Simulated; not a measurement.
# Hf4N: a trial structure relaxed, part 2 of 3

The task: take a trial cell of Hf4N to zero force and stress.

DFT PBE, scalar-relativistic, plane waves, PAW. The steps go on from the part before.

**3. A loose first relaxation**

Contents of input.yaml:

```yaml
crystal:
  lattice:
    - [4.3609537, 0.0, 0.0]
    - [0.0, 4.3609537, 0.0]
    - [0.0, 0.0, 4.3609537]
  atoms:
    - { symbol: Hf, position: [0.5, 0.5, 0.5] }
    - { symbol: Hf, position: [0.0, 0.5, 0.5] }
    - { symbol: Hf, position: [0.5, 0.0, 0.5] }
    - { symbol: Hf, position: [0.5, 0.5, 0.0] }
    - { symbol: "N", position: [0.0, 0.0, 0.0] }
basis:
  ecutwfc: 420
kpoints:
  mp_grid: { grid: [4, 4, 4] }
hamiltonian:
  xc: pbe
scf:
  occupations: { method: gaussian, width: 0.1 }
  lower_state_search: "off"
output:
  forces: true
  stress: true
  eigenvalues: true
relax:
  adjacent_minimum: "off"
  f_tol: 0.04
  max_steps: 70
  cell: { stress_tol: 0.4 }
```

On the command line:

```console
dft run input.yaml --threads 1 --pin off --max-ram 2560MiB --backend cpu --events-out ev --progress --plain --runs-dir out
```

The log of the run:

```text
Warning: RAYON_NUM_THREADS=1 ignored (pool sized by the plan → 1); use --threads N
Engine: dft, x86_64-unknown-linux-gnu
Pseudopotentials: kind: paw
Pseudopotential: Hf, paw, valence charge 26, recommended cutoff 420 eV (normal), Hf.paw
Pseudopotential: N, paw, valence charge 5, recommended cutoff 420 eV (normal), N.paw
Functional definition: PBE
  parameter kappa = 0.804
  parameter beta = 0.06672455060314922
  exchange = pbe_x(kappa = kappa, mu = beta*pi^2/3)
  correlation = pbe_c(beta = beta)
Crystal: 5 atoms, lattice volume = 82.936 Å³
Basis set: ecut = 420 eV, 1647 PW (Γ), exchange–correlation on 60×60×60 points (8 copies of the dense FFT grid, shifted against one another)
Bands: 66, of which v1, the nominal top of the filled ones, is band 55 counted from 1 (54 counted from 0)
Symmetry: 48 space group operations
Space group: Pm-3m (ITA 221), of the structure as read, at distance tolerance 4.4e-5 Å
k-points: 10 of 64
Non-local potential: Hf, projectors of the file, l = 0: 3, l = 1: 2, l = 2: 2, l = 3: 3
Non-local potential: N, projectors of the file, l = 0: 2, l = 1: 2, l = 2: 1
PAW form: soft (Blöchl's): semilocal exchange-correlation on the pseudo side does not see the compensation charge
PAW one-centre angular grid: Hf, 590 points (default); XC on 64 Gauss nodes
PAW one-centre angular grid: N, 110 points (default); XC on 64 Gauss nodes
Initial density: superposition of atomic densities (neutral atoms: chi_scale 0, normalization atom), corrected by the library's trained network
Initial wavefunctions: pseudopotential atomic-orbital guess
Functional: x = pbe(κ = 0.804, μ = 0.2195149727645171), c = pbe(β = 0.06672455060314922)
SCF iter   1: F=—  HF=-63250.399659 eV  |F-HF|=—  |Δ(HF+E_count)|=         —  Δρ=3.26e-2  dr2=1.27e0  ethr=1.77e-3  ⟨swp⟩=5.5  Hψ=2177  notcnv=0  defer=1
preconditioner: auto → Resta (q_TF=auto, 2.855 Å⁻¹)  ε∞=6.5  [insulator: Δε(μ)=0.110 eV  Ē_g=17.445 eV  σ=0.100 eV  W_gap=0.56  n_scr=26 (ndim 8)  ℏωp=41.0 eV  f_vac=0.000  D(μ)=4.31/eV (n_scr^D=32)  ε∞_Penn≈6.5]
SCF iter   2: F=—  HF=-63250.237694 eV  |F-HF|=—  |Δ(HF+E_count)|=   1.62e-1  Δρ=1.67e-2  dr2=3.47e-1  ethr=1.16e-3  ⟨swp⟩=2.0  Hψ=805  notcnv=0  defer=11
SCF iter   3: F=—  HF=-63250.221112 eV  |F-HF|=—  |Δ(HF+E_count)|=   1.66e-2  Δρ=2.21e-3  dr2=2.53e-3  ethr=3.18e-4  ⟨swp⟩=2.0  Hψ=974  notcnv=0  defer=13
SCF iter   4: F=—  HF=-63250.221916 eV  |F-HF|=—  |Δ(HF+E_count)|=   8.04e-4  Δρ=9.21e-4  dr2=8.80e-4  ethr=2.32e-6  ⟨swp⟩=2.3  Hψ=1269  notcnv=0  defer=15
SCF iter   5: F=—  HF=-63250.221375 eV  |F-HF|=—  |Δ(HF+E_count)|=   5.41e-4  Δρ=3.39e-4  dr2=8.45e-5  ethr=8.08e-7  ⟨swp⟩=2.8  Hψ=1182  notcnv=0  defer=15
SCF iter   6: F=—  HF=-63250.221599 eV  |F-HF|=—  |Δ(HF+E_count)|=   2.24e-4  Δρ=1.30e-4  dr2=1.09e-5  ethr=7.76e-8  ⟨swp⟩=2.0  Hψ=1190  notcnv=0  defer=28
SCF iter   7: F=—  HF=-63250.221603 eV  |F-HF|=—  |Δ(HF+E_count)|=   3.89e-6  Δρ=2.92e-5  dr2=8.80e-7  ethr=9.96e-9  ⟨swp⟩=2.0  Hψ=909  notcnv=0  defer=28
SCF iter   8: F=—  HF=-63250.221602 eV  |F-HF|=—  |Δ(HF+E_count)|=   1.46e-6  Δρ=2.63e-5  dr2=4.79e-7  ethr=9.17e-11  ⟨swp⟩=11.0  Hψ=3701  notcnv=0
SCF iter   9: F=—  HF=-63250.221602 eV  |F-HF|=—  |Δ(HF+E_count)|=   1.91e-7  Δρ=8.06e-6  dr2=4.15e-8  ethr=9.17e-11  ⟨swp⟩=3.5  Hψ=2990  notcnv=0
SCF iter  10: F=-63250.221601 eV  HF=-63250.221602 eV  |F-HF|=3.24e-9  |Δ(HF+E_count)|=   1.75e-8  Δρ=2.15e-6  dr2=3.34e-9  ethr=3.80e-11  ⟨swp⟩=5.1  Hψ=2564  notcnv=0
SCF 1 converged in 10 iterations: F = -63250.221601 eV  dr2 = 3.34e-9
relax step   1: F+E_penalty+E_count = -63250.22160150 eV  Δ(F+E_penalty+E_count) = +0.000e0 eV  max|allowed force component| = 9.598e-29 eV/Å  Δτ_max = 0.0000 Å  P = +73.457 GPa  Ω = 82.936 Å³  (10 SCF iters, dr2 threshold 1.00e-7 eV, accepted)
Crystal: 5 atoms, lattice volume = 95.667 Å³
Basis set: ecut = 420 eV, 1863 PW (Γ), exchange–correlation on 60×60×60 points (8 copies of the dense FFT grid, shifted against one another)
Initial density: handed on by an earlier stage of this run
Initial wavefunctions: those handed on with the density
SCF iter   1: F=—  HF=-63255.563431 eV  |F-HF|=—  |Δ(HF+E_count)|=         —  Δρ=6.18e-2  dr2=9.86e0  ethr=3.10e-3  ⟨swp⟩=8.1  Hψ=2740  notcnv=0
preconditioner: auto → Kerker (q_TF=auto, 2.788 Å⁻¹)  [metal: Δε(μ)=0.035 eV  Ē_g=16.846 eV  σ=0.100 eV  W_gap=0.19  n_scr=32 (ndim 8)  ℏωp=38.2 eV  f_vac=0.000  D(μ)=3.81/eV (n_scr^D=26)]
SCF iter   2: F=—  HF=-63254.830926 eV  |F-HF|=—  |Δ(HF+E_count)|=   7.33e-1  Δρ=3.23e-2  dr2=3.23e0  ethr=3.10e-3  ⟨swp⟩=2.0  Hψ=811  notcnv=0  defer=7
SCF iter   3: F=—  HF=-63254.539444 eV  |F-HF|=—  |Δ(HF+E_count)|=   2.91e-1  Δρ=9.29e-3  dr2=7.21e-2  ethr=2.96e-3  ⟨swp⟩=2.1  Hψ=874  notcnv=0  defer=8
SCF iter   4: F=—  HF=-63254.485876 eV  |F-HF|=—  |Δ(HF+E_count)|=   5.36e-2  Δρ=6.88e-3  dr2=3.92e-2  ethr=6.61e-5  ⟨swp⟩=3.0  Hψ=1408  notcnv=0  defer=35
SCF iter   5: F=—  HF=-63254.477319 eV  |F-HF|=—  |Δ(HF+E_count)|=   8.56e-3  Δρ=2.28e-3  dr2=1.70e-2  ethr=3.60e-5  ⟨swp⟩=2.0  Hψ=1046  notcnv=0  defer=35
SCF iter   6: F=—  HF=-63254.474950 eV  |F-HF|=—  |Δ(HF+E_count)|=   2.37e-3  Δρ=8.51e-4  dr2=1.76e-3  ethr=1.56e-5  ⟨swp⟩=2.0  Hψ=918  notcnv=0  defer=35
SCF iter   7: F=—  HF=-63254.474722 eV  |F-HF|=—  |Δ(HF+E_count)|=   2.29e-4  Δρ=5.23e-4  dr2=1.70e-4  ethr=1.61e-6  ⟨swp⟩=2.0  Hψ=1125  notcnv=0  defer=35
SCF iter   8: F=—  HF=-63254.474567 eV  |F-HF|=—  |Δ(HF+E_count)|=   1.55e-4  Δρ=1.24e-4  dr2=1.52e-5  ethr=1.56e-7  ⟨swp⟩=2.0  Hψ=1018  notcnv=0  defer=35
SCF iter   9: F=—  HF=-63254.474569 eV  |F-HF|=—  |Δ(HF+E_count)|=   2.68e-6  Δρ=3.29e-5  dr2=6.89e-7  ethr=1.40e-8  ⟨swp⟩=2.0  Hψ=1131  notcnv=0  defer=35
SCF iter  10: F=-63254.474570 eV  HF=-63254.474570 eV  |F-HF|=1.60e-7  |Δ(HF+E_count)|=   9.67e-7  Δρ=1.30e-5  dr2=2.62e-7  ethr=4.59e-10  ⟨swp⟩=11.4  Hψ=3161  notcnv=0
SCF 2 converged in 10 iterations: F = -63254.474570 eV  dr2 = 2.62e-7
relax step   2: F+E_penalty+E_count = -63254.47457029 eV  Δ(F+E_penalty+E_count) = -4.253e0 eV  max|allowed force component| = 2.438e-29 eV/Å  Δτ_max = 0.0000 Å  P = +37.882 GPa  Ω = 95.667 Å³  energy of the carried Pulay correction = -2.788e-2 eV  (10 SCF iters, dr2 threshold 5.00e-7 eV, accepted)
Crystal: 5 atoms, lattice volume = 109.338 Å³
Basis set: ecut = 420 eV, 2103 PW (Γ), exchange–correlation on 60×60×60 points (8 copies of the dense FFT grid, shifted against one another)
SCF iter   1: F=—  HF=-63257.604623 eV  |F-HF|=—  |Δ(HF+E_count)|=         —  Δρ=5.41e-2  dr2=8.78e0  ethr=3.10e-3  ⟨swp⟩=8.1  Hψ=2644  notcnv=0
preconditioner: auto → Kerker (q_TF=auto, 2.727 Å⁻¹)  [metal: Δε(μ)=0.062 eV  Ē_g=16.520 eV  σ=0.100 eV  W_gap=0.33  n_scr=32 (ndim 8)  ℏωp=35.7 eV  f_vac=0.000  D(μ)=7.02/eV (n_scr^D=80)]
SCF iter   2: F=—  HF=-63257.009837 eV  |F-HF|=—  |Δ(HF+E_count)|=   5.95e-1  Δρ=2.85e-2  dr2=2.88e0  ethr=3.10e-3  ⟨swp⟩=1.9  Hψ=782  notcnv=0  defer=3
SCF iter   3: F=—  HF=-63256.726948 eV  |F-HF|=—  |Δ(HF+E_count)|=   2.83e-1  Δρ=6.71e-3  dr2=1.04e-1  ethr=2.64e-3  ⟨swp⟩=2.0  Hψ=858  notcnv=0  defer=4
SCF iter   4: F=—  HF=-63256.699709 eV  |F-HF|=—  |Δ(HF+E_count)|=   2.72e-2  Δρ=4.86e-3  dr2=3.52e-2  ethr=9.55e-5  ⟨swp⟩=2.0  Hψ=1149  notcnv=0  defer=31
SCF iter   5: F=—  HF=-63256.688697 eV  |F-HF|=—  |Δ(HF+E_count)|=   1.10e-2  Δρ=1.48e-3  dr2=4.34e-3  ethr=3.23e-5  ⟨swp⟩=2.0  Hψ=807  notcnv=0  defer=31
SCF iter   6: F=—  HF=-63256.688277 eV  |F-HF|=—  |Δ(HF+E_count)|=   4.20e-4  Δρ=5.01e-4  dr2=3.41e-4  ethr=3.98e-6  ⟨swp⟩=2.0  Hψ=1031  notcnv=0  defer=31
SCF iter   7: F=—  HF=-63256.688117 eV  |F-HF|=—  |Δ(HF+E_count)|=   1.60e-4  Δρ=4.25e-4  dr2=1.47e-4  ethr=3.13e-7  ⟨swp⟩=2.0  Hψ=1180  notcnv=0  defer=31
SCF iter   8: F=—  HF=-63256.688085 eV  |F-HF|=—  |Δ(HF+E_count)|=   3.21e-5  Δρ=8.60e-5  dr2=7.60e-6  ethr=1.35e-7  ⟨swp⟩=2.0  Hψ=1016  notcnv=0  defer=31
SCF iter   9: F=—  HF=-63256.688090 eV  |F-HF|=—  |Δ(HF+E_count)|=   5.47e-6  Δρ=4.11e-5  dr2=1.26e-6  ethr=6.97e-9  ⟨swp⟩=2.0  Hψ=1177  notcnv=0  defer=31
SCF iter  10: F=-63256.688091 eV  HF=-63256.688091 eV  |F-HF|=1.64e-7  |Δ(HF+E_count)|=   9.81e-7  Δρ=1.38e-5  dr2=1.93e-7  ethr=4.59e-10  ⟨swp⟩=11.0  Hψ=3111  notcnv=0
SCF 3 converged in 10 iterations: F = -63256.688091 eV  dr2 = 1.93e-7
relax step   3: F+E_penalty+E_count = -63256.68809092 eV  Δ(F+E_penalty+E_count) = -2.214e0 eV  max|allowed force component| = 1.511e-28 eV/Å  Δτ_max = 0.0000 Å  P = +16.421 GPa  Ω = 109.338 Å³  energy of the carried Pulay correction = -5.375e-2 eV  (10 SCF iters, dr2 threshold 5.00e-7 eV, accepted)
[... 16 lines left out ...]
relax step   4: F+E_penalty+E_count = -63257.46502638 eV  Δ(F+E_penalty+E_count) = -7.769e-1 eV  max|allowed force component| = 3.833e-29 eV/Å  Δτ_max = 0.0000 Å  P = +1.085 GPa  Ω = 124.988 Å³  energy of the carried Pulay correction = -7.927e-2 eV  (10 SCF iters, dr2 threshold 5.00e-7 eV, accepted)
[... 12 lines left out ...]
relax step   5: F+E_penalty+E_count = -63257.46787077 eV  Δ(F+E_penalty+E_count) = -2.844e-3 eV  max|allowed force component| = 2.063e-29 eV/Å  Δτ_max = 0.0000 Å  P = +0.118 GPa  Ω = 126.266 Å³  energy of the carried Pulay correction = -8.119e-2 eV  (7 SCF iters, dr2 threshold 5.00e-7 eV, accepted)
[... 15 lines left out ...]
relax step   6: F+E_penalty+E_count = -63257.75930829 eV  Δ(F+E_penalty+E_count) = -2.914e-1 eV  max|allowed force component| = 1.816e-29 eV/Å  Δτ_max = 0.0000 Å  P = +3.102 GPa  Ω = 126.266 Å³  stress off target by 3.10e0 GPa  SCF on the basis re-selected at this cell (its energy is not comparable with the rows above)  (10 SCF iters)
[... 14 lines left out ...]
relax step   7: F+E_penalty+E_count = -63257.80965072 eV  Δ(F+E_penalty+E_count) = -5.034e-2 eV  max|allowed force component| = 2.148e-28 eV/Å  Δτ_max = 0.0000 Å  P = +0.891 GPa  Ω = 130.590 Å³  energy of the carried Pulay correction = -3.330e-3 eV  (9 SCF iters, dr2 threshold 5.00e-7 eV, accepted)
[... 13 lines left out ...]
relax step   8: F+E_penalty+E_count = -63257.81306056 eV  Δ(F+E_penalty+E_count) = -3.410e-3 eV  max|allowed force component| = 3.808e-29 eV/Å  Δτ_max = 0.0000 Å  P = -0.018 GPa  Ω = 132.479 Å³  energy of the carried Pulay correction = -4.999e-3 eV  (8 SCF iters, dr2 threshold 5.00e-7 eV, accepted)
iter 1 solved again at ethr=1.10e-7 eV; its pass at ethr=3.10e-3 eV (dr2=1.20e-4 eV) is discarded
SCF iter   1: F=—  HF=-63257.817736 eV  |F-HF|=—  |Δ(HF+E_count)|=         —  Δρ=1.38e-4  dr2=1.40e-5  ethr=1.10e-7  ⟨swp⟩=3.7  Hψ=3889  notcnv=0
preconditioner: auto → Kerker (q_TF=auto, 2.641 Å⁻¹)  [metal: Δε(μ)=0.054 eV  Ē_g=16.414 eV  σ=0.100 eV  W_gap=0.29  n_scr=32 (ndim 8)  ℏωp=32.4 eV  f_vac=0.004  D(μ)=6.93/eV (n_scr^D=80)]
SCF iter   2: F=—  HF=-63257.817886 eV  |F-HF|=—  |Δ(HF+E_count)|=   1.50e-4  Δρ=6.88e-5  dr2=2.66e-6  ethr=1.28e-8  ⟨swp⟩=2.1  Hψ=1077  notcnv=0
SCF iter   3: F=—  HF=-63257.817898 eV  |F-HF|=—  |Δ(HF+E_count)|=   1.18e-5  Δρ=2.93e-5  dr2=3.64e-7  ethr=2.44e-9  ⟨swp⟩=2.0  Hψ=1076  notcnv=0
SCF iter   4: F=—  HF=-63257.817899 eV  |F-HF|=—  |Δ(HF+E_count)|=   7.58e-7  Δρ=7.13e-6  dr2=4.56e-8  ethr=3.34e-10  ⟨swp⟩=2.0  Hψ=1184  notcnv=0
SCF iter   5: F=—  HF=-63257.817899 eV  |F-HF|=—  |Δ(HF+E_count)|=   5.00e-8  Δρ=2.14e-6  dr2=9.86e-9  ethr=4.19e-11  ⟨swp⟩=2.1  Hψ=1152  notcnv=0
SCF iter   6: F=—  HF=-63257.817899 eV  |F-HF|=—  |Δ(HF+E_count)|=   5.00e-9  Δρ=1.16e-6  dr2=3.97e-9  ethr=2.94e-12  ⟨swp⟩=5.7  Hψ=2939  notcnv=0
SCF iter   7: F=-63257.817899 eV  HF=-63257.817899 eV  |F-HF|=7.13e-10  |Δ(HF+E_count)|=  5.53e-10  Δρ=5.83e-7  dr2=1.00e-9  ethr=2.94e-12  ⟨swp⟩=4.9  Hψ=2462  notcnv=0
SCF 9 converged in 7 iterations: F = -63257.817899 eV  dr2 = 1.00e-9
relax step   9: F+E_penalty+E_count = -63257.81789879 eV  Δ(F+E_penalty+E_count) = -4.838e-3 eV  max|allowed force component| = 2.842e-29 eV/Å  Δτ_max = 0.0000 Å  P = -0.030 GPa  Ω = 132.479 Å³  stress off target by 3.01e-2 GPa  SCF on the basis re-selected at this cell (its energy is not comparable with the rows above)  (7 SCF iters)
basis re-selected at this cell: Δ(F+E_penalty+E_count) = -4.838e-3 eV, ΔP = -0.012 GPa vs the last step (what re-selecting the basis moved, of the pressure what is left beyond the Pulay correction that the steps carried, after the strain that the cell walked since its last selection, with what the two solves' SCF thresholds leave and, on support functions, any second-order correction that the steps lacked; it is no measure of the basis error at this ecutwfc). This SCF's stress stands 3.01e-2 GPa from its target on what of the cell is left free (relax.cell.stress_tol is 4.00e-1 GPa) and its largest allowed force component is 2.84e-29 eV/Å (relax.f_tol is 4.00e-2 eV/Å): within both
SCF converged after 7 iterations
Free energy (F): -63257.817899 eV
Harris-Foulkes:  -63257.817899 eV  (|F-HF|=7.13e-10)
Internal energy: -63257.783265 eV  (E = F + TS)
E sigma→0 (E₀):  -63257.800582 eV
Entropy (-TS):   -0.034634 eV (-6.927 meV/atom)
Fermi energy:    12.505692 eV
--- Per-component energies (eV) ---
  E_band       = -600.363453
  E_kinetic    = 1824.655709
  E_local      = -28574.540504  (includes V_loc(G=0)·N_el)
  E_nonlocal   = -4928.766850
  E_hartree    = 13275.800649
  E_xc         = -1256.739749
  E_vxc        = -1135.850470  (∫ρ·V_xc dr)
  E_paw        = -27839.764765  (= ΣΔE_a)
  E_vpaw       = 5662.532214  (= ΣTr[D̂ρ^β])
  E_aug_tail   = 0.000069  (compensation charges beyond the density's cutoff)
  E_ewald      = -15758.427823
  E_smearing   = -0.034634  (= −TS)
  E_closure    = -0.000000  (closes the sum)
  Σ components = -63257.817899   (vs F -63257.817899, Δ=0.00e0)
--- Forces (eV/Å), atoms counted from 1 ---
  atom   1  Hf     0.00000000     0.00000000     0.00000000
  atom   2  Hf    -0.00000000    -0.00000000     0.00000000
  atom   3  Hf    -0.00000000    -0.00000000     0.00000000
  atom   4  Hf    -0.00000000    -0.00000000     0.00000000
  atom   5  N     -0.00000000    -0.00000000     0.00000000
  max |Σ_I F_I| component: 5.78e-29 eV/Å
--- Stress (GPa, compression-positive) ---
       -0.030107       0.000000       0.000000
        0.000000      -0.030107      -0.000000
        0.000000      -0.000000      -0.030107
  P = ⅓ Tr σ = -0.0301 GPa (-0.301 kbar)
--- Band table (eV; the first three rows and the last of 10) ---
  k-point 0: bands = ["-50.1493", "-50.1194", "-50.1194", "-47.7554", "-19.3550", "-19.3550", "-19.3550", "-18.7891", "-18.7891", "-18.7891", "-18.7714", "-18.7714", "-18.7714", "-16.0574", "-16.0574", "-16.0574", "-0.1594", "-0.1594", "-0.1594", "-0.1544", "-0.1544", "-0.1544", "-0.0945", "-0.0902", "-0.0902", "-0.0902", "-0.0763", "-0.0763", "-0.0666", "-0.0666", "-0.0666", "-0.0571", "-0.0571", "-0.0571", "-0.0439", "-0.0439", "-0.0439", "0.8298", "2.1958", "2.1958", "2.1958", "2.2001", "2.2001", "2.2001", "2.2169", "7.2611", "9.7848", "9.7848", "9.7848", "10.3642", "10.3642", "11.6629", "11.6629", "11.6629", "11.7086", "12.1056", "12.1056", "14.6539", "14.6539", "14.6539", "15.6235", "15.6235", "15.6235", "16.4079", "16.4830", "16.4830"]
  k-point 1: bands = ["-50.1448", "-50.1209", "-50.1193", "-47.7600", "-19.3441", "-19.3441", "-19.1164", "-18.7932", "-18.7932", "-18.7897", "-18.7769", "-18.7769", "-18.7690", "-16.3921", "-16.0617", "-16.0617", "-0.1599", "-0.1586", "-0.1586", "-0.1550", "-0.1550", "-0.1544", "-0.0923", "-0.0897", "-0.0897", "-0.0892", "-0.0787", "-0.0763", "-0.0670", "-0.0660", "-0.0660", "-0.0591", "-0.0591", "-0.0586", "-0.0526", "-0.0451", "-0.0451", "0.8502", "2.1785", "2.1913", "2.1913", "2.1982", "2.1982", "2.1996", "2.2164", "7.5791", "9.8428", "10.1138", "10.1138", "10.5053", "10.5599", "11.1870", "11.7163", "11.7163", "12.2726", "12.3824", "12.9336", "14.2634", "14.2634", "14.4289", "14.5334", "14.8694", "14.8694", "15.5325", "16.4844", "16.9303"]
  k-point 2: bands = ["-50.1394", "-50.1233", "-50.1193", "-47.7646", "-19.3328", "-19.3328", "-18.8374", "-18.8002", "-18.8002", "-18.7902", "-18.7798", "-18.7798", "-18.7334", "-16.7983", "-16.0659", "-16.0659", "-0.1603", "-0.1567", "-0.1567", "-0.1567", "-0.1567", "-0.1544", "-0.0892", "-0.0892", "-0.0886", "-0.0881", "-0.0825", "-0.0763", "-0.0670", "-0.0642", "-0.0642", "-0.0626", "-0.0626", "-0.0611", "-0.0602", "-0.0461", "-0.0461", "0.8705", "2.1635", "2.1853", "2.1853", "2.1979", "2.1979", "2.1991", "2.2160", "7.8524", "9.9041", "10.4702", "10.4702", "10.6397", "10.7571", "10.9305", "12.1760", "12.1760", "12.9101", "12.9146", "12.9146", "12.9666", "13.7706", "14.2137", "14.3515", "14.5830", "15.0933", "15.0933", "16.4481", "16.4858"]
  k-point 9: bands = ["-50.1233", "-50.1233", "-50.1233", "-47.7833", "-18.8607", "-18.8607", "-18.8607", "-18.8076", "-18.7411", "-18.7411", "-18.7411", "-18.6956", "-18.6956", "-16.8350", "-16.8350", "-16.8350", "-0.1599", "-0.1599", "-0.1599", "-0.1539", "-0.1539", "-0.1539", "-0.0950", "-0.0950", "-0.0874", "-0.0874", "-0.0874", "-0.0749", "-0.0749", "-0.0749", "-0.0721", "-0.0679", "-0.0679", "-0.0638", "-0.0475", "-0.0475", "-0.0475", "0.8879", "2.1541", "2.1541", "2.1541", "2.1835", "2.1835", "2.1835", "2.2144", "10.5366", "10.5366", "10.5366", "10.9267", "10.9267", "10.9267", "12.2622", "12.5538", "13.2112", "13.2112", "13.2112", "13.5766", "13.5766", "13.5766", "14.7497", "14.7497", "14.7497", "15.2926", "15.2926", "15.4643", "15.4643"]
--- Relaxed structure (7 steps of the walk, 7 accepted, 2 SCFs on fresh bases) ---
  F+E_penalty+E_count = -63257.81789879 eV   max|allowed force component| = 2.842e-29 eV/Å   (the final SCF, on the basis selected at the relaxed cell)
  cell:  # Å, volume = 132.4789 Å³
    - [5.097792872330794, 2.054826818269402e-33, -2.7604995869550375e-33]
    - [5.015442563506645e-37, 5.097792872330794, 7.382731453484404e-34]
    - [-7.061743129419859e-34, 7.382731453484404e-34, 5.097792872330794]
  atoms:
    - { symbol: Hf, position: [0.5, 0.5, 0.5] }
    - { symbol: Hf, position: [-3.3352299592919714e-36, 0.5, 0.5] }
    - { symbol: Hf, position: [0.5, 3.3639819407071966e-37, 0.5] }
    - { symbol: Hf, position: [0.5, 0.5, 1.4951030859341528e-37] }
    - { symbol: N, position: [1.138578503610789e-35, -1.811374892335499e-37, -5.5491326057978864e-37] }
```

It took 38 s on 1 thread of Intel Xeon Platinum 8488C (Sapphire Rapids), shared host; peak memory 0.47 GiB.

Relaxation path:

| step | E - E(step 1) (eV/cell) | largest force component (eV/Å) | pressure (GPa) | volume (Å³) |
| --- | --- | --- | --- | --- |
| 1 | 0.0000 | 0.0000 | 73.46 | 82.94 |
| 2 | -4.2530 | 0.0000 | 37.88 | 95.67 |
| 3 | -6.4665 | 0.0000 | 16.42 | 109.34 |
| 4 | -7.2434 | 0.0000 | 1.09 | 124.99 |
| 5 | -7.2463 | 0.0000 | 0.12 | 126.27 |
| 6 | -7.5377 | 0.0000 | 3.10 | 126.27 |
| 7 | -7.5881 | 0.0000 | 0.89 | 130.59 |
| 8 | -7.5915 | 0.0000 | -0.02 | 132.48 |
| 9 | -7.5963 | 0.0000 | -0.03 | 132.48 |

Step 1 is the start. Steps 6, 9 each repeat the geometry before them on a plane-wave basis chosen anew, so the energy can jump there without any move.

|  | before | after | change |
| --- | --- | --- | --- |
| a (Å) | 4.361 | 5.098 | +16.9 % |
| b (Å) | 4.361 | 5.098 | +16.9 % |
| c (Å) | 4.361 | 5.098 | +16.9 % |
| volume (Å³/atom) | 16.59 | 26.50 | +59.7 % |
| shortest distance (Å) | 2.180 | 2.549 | +16.9 % |
| space group (0.01 Å) | Pm-3m | Pm-3m | same |

Forces and stress were held to the start's 48 operations: a distortion of lower symmetry was not tested.

(Continued in part 3 of 3.)
